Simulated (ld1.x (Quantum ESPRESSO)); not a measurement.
# Pseudopotential generation for I: TM, PBEsol

Do these settings give a usable potential? It is generated, then checked for transferability, scattering, ghosts and hardness.

Method: ld1.x (Quantum ESPRESSO) 7.5, PBEsol, scalar-relativistic.

**1. The atom and the settings**

Typed settings, in words:

- element: iodine (I, Z = 53)
- type: norm-conserving Troullier–Martins (Kleinman–Bylander form)
- frozen core: [Kr]
- valence charge: 17
- reference configuration: 4d10 5s2 5p5
- partial waves: 5p (bound): rc 2.00 bohr; 4d (bound): rc 0.90 bohr; 5s (bound): rc 1.65 bohr
- local potential: the s channel
- core correction: not asked for

The nodes and maxima of the atom's own shells, from an earlier all-electron run, set the scale for the radii.

All-electron outer shells of the reference configuration (PBEsol, scalar-relativistic, ld1.x):

```tsv
shell	level (eV)	outermost node (bohr)	outermost maximum (bohr)
4s	-180.33	0.37	0.68
4p	-127.38	0.37	0.72
4d	-50.21	0.35	0.78
5s	-17.45	0.88	1.70
5p	-7.10	0.96	2.02
```

**2. Generation**

I.in

```
 &input
   title='I', zed=53., rel=1, dft='PBESOL', iswitch=3,
   config='[Kr] 4d10 5s2 5p5',
   nld=3, rlderiv=2.20, eminld=-6.0, emaxld=5.0, deld=0.02
 /
 &inputp
   pseudotype=2, tm=.true., lloc=0,
   nlcc=.false.,
   file_pseudopw='I.UPF', file_wfcaegen='ae.wfc', file_wfcncgen='nc.wfc', file_beta='beta', file_chi='chi'
 /
3
5P  2  1   5.00   0.00  2.00  2.00  0.0
4D  3  2  10.00   0.00  0.90  0.90  0.0
5S  1  0   2.00   0.00  1.65  1.65  0.0
 &test
   configts(1)='4d10 5s2 5p5'
 /
```

Started as:

```sh
$ ld1.x < I.in > I.out
```

Output in I.out (without the banner and most projector matrices):

```text
     Program LD1 v.7.5
     --------------------------- All-electron run ----------------------------

     I
     scalar relativistic calculation

     atomic number is 53.00
     dft =PBESOL   lsd =0 sic =0 latt =0  beta=0.20 tr2=1.0E-14
     Exchange-correlation= PBESOL
                           (   1   4  10   8   0   0   0)
     mesh =1247 r(mesh) =  99.95380 a.u. xmin = -7.00 dx = 0.01250
     1 Ry =  13.60569312 eV, c = 137.03599908

     n l     nl                  e(Ry)          e(Ha)          e(eV)
     1 0     1S 1( 2.00)     -2423.1522     -1211.5761    -32968.6655
     2 0     2S 1( 2.00)      -374.4034      -187.2017     -5094.0174
     2 1     2P 1( 6.00)      -336.0910      -168.0455     -4572.7508
     3 0     3S 1( 2.00)       -75.5480       -37.7740     -1027.8832
     3 1     3P 1( 6.00)       -63.1349       -31.5674      -858.9936
     4 0     4S 1( 2.00)       -13.2540        -6.6270      -180.3301
     4 1     4P 1( 6.00)        -9.3621        -4.6811      -127.3785
     3 2     3D 1(10.00)       -44.5332       -22.2666      -605.9049
     4 2     4D 1(10.00)        -3.6904        -1.8452       -50.2098
     5 0     5S 1( 2.00)        -1.2824        -0.6412       -17.4481
     5 1     5P 1( 5.00)        -0.5217        -0.2608        -7.0974

     final scf error:  6.9E-15 reached in  24 iterations

     Etot =  -14226.855743 Ry,   -7113.427871 Ha, -193566.233338 eV

     Ekin =   14932.528507 Ry,    7466.264254 Ha,  203167.400422 eV
     Encl =  -34430.723132 Ry,  -17215.361566 Ha, -468453.852935 eV
     Eh   =    5627.370299 Ry,    2813.685150 Ha,   76564.273384 eV
     Exc  =    -356.031418 Ry,    -178.015709 Ha,   -4844.054210 eV

     normalization and overlap integrals

     s(1S/1S) =  1.000000  <r> =   0.0272  <r2> =    0.0010  r(max) =   0.0175
     s(2S/2S) =  1.000000  <r> =   0.1172  <r2> =    0.0162  r(max) =   0.0995
     s(2P/2P) =  1.000000  <r> =   0.1025  <r2> =    0.0128  r(max) =   0.0794
     s(3S/3S) =  1.000000  <r> =   0.3143  <r2> =    0.1129  r(max) =   0.2843
     s(3P/3P) =  1.000000  <r> =   0.3123  <r2> =    0.1131  r(max) =   0.2807
     s(4S/4S) =  1.000000  <r> =   0.7401  <r2> =    0.6189  r(max) =   0.6820
     s(4P/4P) =  1.000000  <r> =   0.7922  <r2> =    0.7153  r(max) =   0.7169
     s(3D/3D) =  1.000000  <r> =   0.2887  <r2> =    0.0986  r(max) =   0.2327
     s(4D/4D) =  1.000000  <r> =   0.9219  <r2> =    0.9959  r(max) =   0.7825
     s(5S/5S) =  1.000000  <r> =   1.9635  <r2> =    4.3733  r(max) =   1.6984
     s(5P/5P) =  1.000000  <r> =   2.4695  <r2> =    7.0537  r(max) =   2.0233

     ------------------------ End of All-electron run ------------------------

     --------------------- Generating NC pseudopotential ---------------------

      Generating local pot.: lloc=0, matching radius rcloc =   1.6500

      Wfc   5P  rcut= 2.023  Using Troullier-Martins method

      Wfc   4D  rcut= 0.909  Using Troullier-Martins method

     ------------------- End of pseudopotential generation -------------------

     [... the all-electron block is printed once more ...]


     Computing logarithmic derivative in   2.19455
     Message from routine run_pseudo:
     Warning: convergence not achieved
     Computing logarithmic derivative in   2.19455
     Computing the partial wave expansion
       no projector for channel:   0
     R is outside the sphere for l=    1 j= 0.00
     R is outside the sphere for l=    2 j= 0.00

     ---------------------- Testing the pseudopotential ----------------------

     I
     scalar relativistic calculation

     atomic number is 53.00   valence charge is 17.00
     dft =PBESOL   lsd =0 sic =0 latt =0  beta=0.20 tr2=1.0E-14
     mesh =1247 r(mesh) =  99.95380 xmin = -7.00 dx = 0.01250

     n l     nl             e AE (Ry)        e PS (Ry)    De AE-PS (Ry)
     3 2     4D   1(10.00)       -3.69035       -3.69038        0.00003
     1 0     5S   1( 2.00)       -1.28241       -1.28242        0.00001
     2 1     5P   1( 5.00)       -0.52165       -0.52165        0.00000

     eps = 1.1E-12  iter =201

     Etot =  -14226.855743 Ry,   -7113.427871 Ha, -193566.233338 eV
     Etotps =  -219.012067 Ry,    -109.506034 Ha,   -2979.810977 eV

     Ekin =     143.711847 Ry,      71.855924 Ha,    1955.299294 eV
     Encl =    -338.728438 Ry,    -169.364219 Ha,   -4608.635177 eV
     Ehrt =     183.573613 Ry,      91.786807 Ha,    2497.646244 eV
     Ecxc =     -21.501853 Ry,     -10.750927 Ha,    -292.547617 eV
     Epseu=    -186.067237 Ry,     -93.033618 Ha,   -2531.573722 eV

     ---------------------- End of pseudopotential test ----------------------
```

Run time: 4.7 s. Hardware: 1 thread of Neoverse-N1, shared host. (Generation and the later configuration tests together.)

All-electron and pseudo partial waves u(r) = r·R(r), from the program's wave files:

| r (bohr) | 5s AE | 5s PS | 4d AE | 4d PS |
| --- | --- | --- | --- | --- |
| 0.100 | -0.1484 | 0.0191 | -0.3838 | 0.0137 |
| 0.200 | 0.2470 | 0.0394 | -0.6140 | 0.1000 |
| 0.300 | 0.1790 | 0.0623 | -0.2771 | 0.2887 |
| 0.400 | -0.1325 | 0.0892 | 0.2447 | 0.5492 |
| 0.500 | -0.3635 | 0.1218 | 0.6906 | 0.8122 |
| 0.600 | -0.4212 | 0.1617 | 0.9788 | 1.0133 |
| 0.700 | -0.3349 | 0.2108 | 1.1165 | 1.1223 |
| 0.800 | -0.1650 | 0.2704 | 1.1423 | 1.1426 |
| 0.900 | 0.0362 | 0.3408 | 1.0962 | 1.0962 |
| 1.000 | 0.2338 | 0.4210 | 1.0097 | 1.0097 |
| 1.100 | 0.4085 | 0.5077 | 0.9046 | 0.9046 |
| 1.200 | 0.5518 | 0.5953 | 0.7949 | 0.7949 |
| 1.300 | 0.6618 | 0.6764 | 0.6887 | 0.6887 |
| 1.400 | 0.7405 | 0.7437 | 0.5907 | 0.5907 |
| 1.500 | 0.7916 | 0.7919 | 0.5028 | 0.5028 |
| 1.600 | 0.8193 | 0.8193 | 0.4255 | 0.4255 |
| 1.700 | 0.8278 | 0.8278 | 0.3584 | 0.3584 |
| 1.800 | 0.8211 | 0.8211 | 0.3008 | 0.3008 |
| 1.900 | 0.8026 | 0.8026 | 0.2517 | 0.2517 |
| 2.000 | 0.7753 | 0.7753 | 0.2101 | 0.2101 |
| 2.100 | 0.7417 | 0.7417 | 0.1750 | 0.1750 |
| 2.200 | 0.7039 | 0.7039 | 0.1456 | 0.1456 |
| 2.300 | 0.6635 | 0.6635 | 0.1209 | 0.1209 |
| 2.400 | 0.6219 | 0.6219 | 0.1003 | 0.1003 |
| 2.500 | 0.5800 | 0.5800 | 0.0831 | 0.0831 |
| 2.600 | 0.5387 | 0.5387 | 0.0688 | 0.0688 |

(Continued in part 2 of 2.)
